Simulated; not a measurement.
# GaSiH5: search for a transition state

Wanted: the transition state of a 1,1-elimination (form Si2–H3 and break Ga1–Si2, Ga1–H3). The guess is relaxed with those distances held, a saddle search follows, and vibrations and two downhill relaxations check it.

Program: an electronic-structure code, Gaussian basis. Level of theory: PBE0-D4, def2-SVP first, then def2-TZVP. These are calculated values, not measurements.

152 further runs of the same task are left out: 152 set aside as unsound or not needed.

## (1) Where the work starts

The guess: 7 atoms, charge 0, spin multiplicity 1.

Atoms are counted from 1 here; the program's logs count them from 0.

Bond lengths: Ga1–Si2 2.729 Å, Ga1–H4 1.907 Å, Si2–H5 1.481 Å, Si2–H6 1.479 Å, Si2–H7 1.472 Å. Angles: Si2–Ga1–H4 99.8°, Ga1–Si2–H5 86.8°, Ga1–Si2–H6 88.6°, Ga1–Si2–H7 154.1°, H5–Si2–H6 108.7°, H5–Si2–H7 106.6°, H6–Si2–H7 107.1°.

Coordinates:

```csv
atom,x (Å),y (Å),z (Å)
Ga1,-0.9815,-0.6044,1.5373
Si2,0.7017,0.4185,-0.3511
H3,-0.8743,-0.5724,-0.4834
H4,-2.3130,-1.3679,0.4052
H5,1.7979,-0.2544,0.3822
H6,0.4894,1.7580,0.2379
H7,1.1797,0.6227,-1.7281
```

Distances that are to change: Si2–H3 1.87 Å, Ga1–Si2 2.73 Å, Ga1–H3 2.02 Å.

## (2) Constrained relaxation of the guess

hold/in.yaml

```yaml
crystal:
  periodic: [false, false, false]
  atoms:
    - {symbol: Ga, position_ang: [-0.981500, -0.604400, 1.537300]}
    - {symbol: Si, position_ang: [0.701700, 0.418500, -0.351100]}
    - {symbol: H, position_ang: [-0.874300, -0.572400, -0.483400]}
    - {symbol: H, position_ang: [-2.313000, -1.367900, 0.405200]}
    - {symbol: H, position_ang: [1.797900, -0.254400, 0.382200]}
    - {symbol: H, position_ang: [0.489400, 1.758000, 0.237900]}
    - {symbol: H, position_ang: [1.179700, 0.622700, -1.728100]}
basis:
  gaussian: {orbitals: def2-SVP}
hamiltonian: {xc: pbe0, dispersion: d4}
relax: {f_tol: 0.08, max_steps: 120, escape_saddle: false, constraints: [{distance: [1, 2]}, {distance: [0, 1]}, {distance: [0, 2]}]}
```

Launch:

```console
> dft run in.yaml --threads 2 --pin off --events-out ev --progress --plain --max-ram 4352MiB
```

The runs that follow: A starting Hessian; Saddle search in the small basis; Saddle search in triple zeta; Checking the order of the point; Relaxing after a step of 0.30 Å one way along the mode; Relaxing after a step of 0.30 Å the other way along the mode.

Before running it: what results should come out? Wanted: imaginary mode; barrier from the start side; barrier from the end side; energy of the step; pairs that change; zero-point energy at the saddle.

As calculated:

```
                       quantity                                                       value
                 imaginary mode                                                  1158i cm⁻¹
    barrier from the start side                                                    0.540 eV
      barrier from the end side                                                    0.586 eV
             energy of the step                                                   -0.046 eV
              pairs that change  Ga1–H4 formed, Si2–H3 formed, Ga1–Si2 broken, H3–H4 broken
zero-point energy at the saddle                                                    0.940 eV
```

In words: The point has a single imaginary mode (1158i cm⁻¹), as a transition state must. The two relaxations don't end on the planned structures: the search found another step. At PBE0-D4/def2-TZVP the electronic barrier is 0.540 eV, about 21 kT at 298 K, and the step runs 0.046 eV downhill. With so stiff a mode tunnelling counts: Wigner's rough correction is a factor of 2.3 at 298 K. A step off the saddle overshot and began above it in energy, so the link to its end is likely but not proven.

Cost: 160 of the runs behind this (inputs of 2 to 7 atoms) took 0.1 to 55 s of wall time each (median 1.6 s), on 2 threads of Arm Neoverse V2. For example: PBE0-D4/def2-SVP (5 runs, 7 atoms), 1.1 to 35 s each; PBE0-D4/def2-TZVP relaxation (4 runs, 2 to 5 atoms), 0.15 to 8.5 s each; PBE0-D4/def2-TZVP (2 runs, 7 atoms), 23 to 33 s each; PBE0-D4/def2-TZVP vibrational analysis (7 runs, 2 to 7 atoms), 0.2 to 55 s each. Each time covers all that its run computed. The hosts were shared, so the times are rough. The program was a development build.
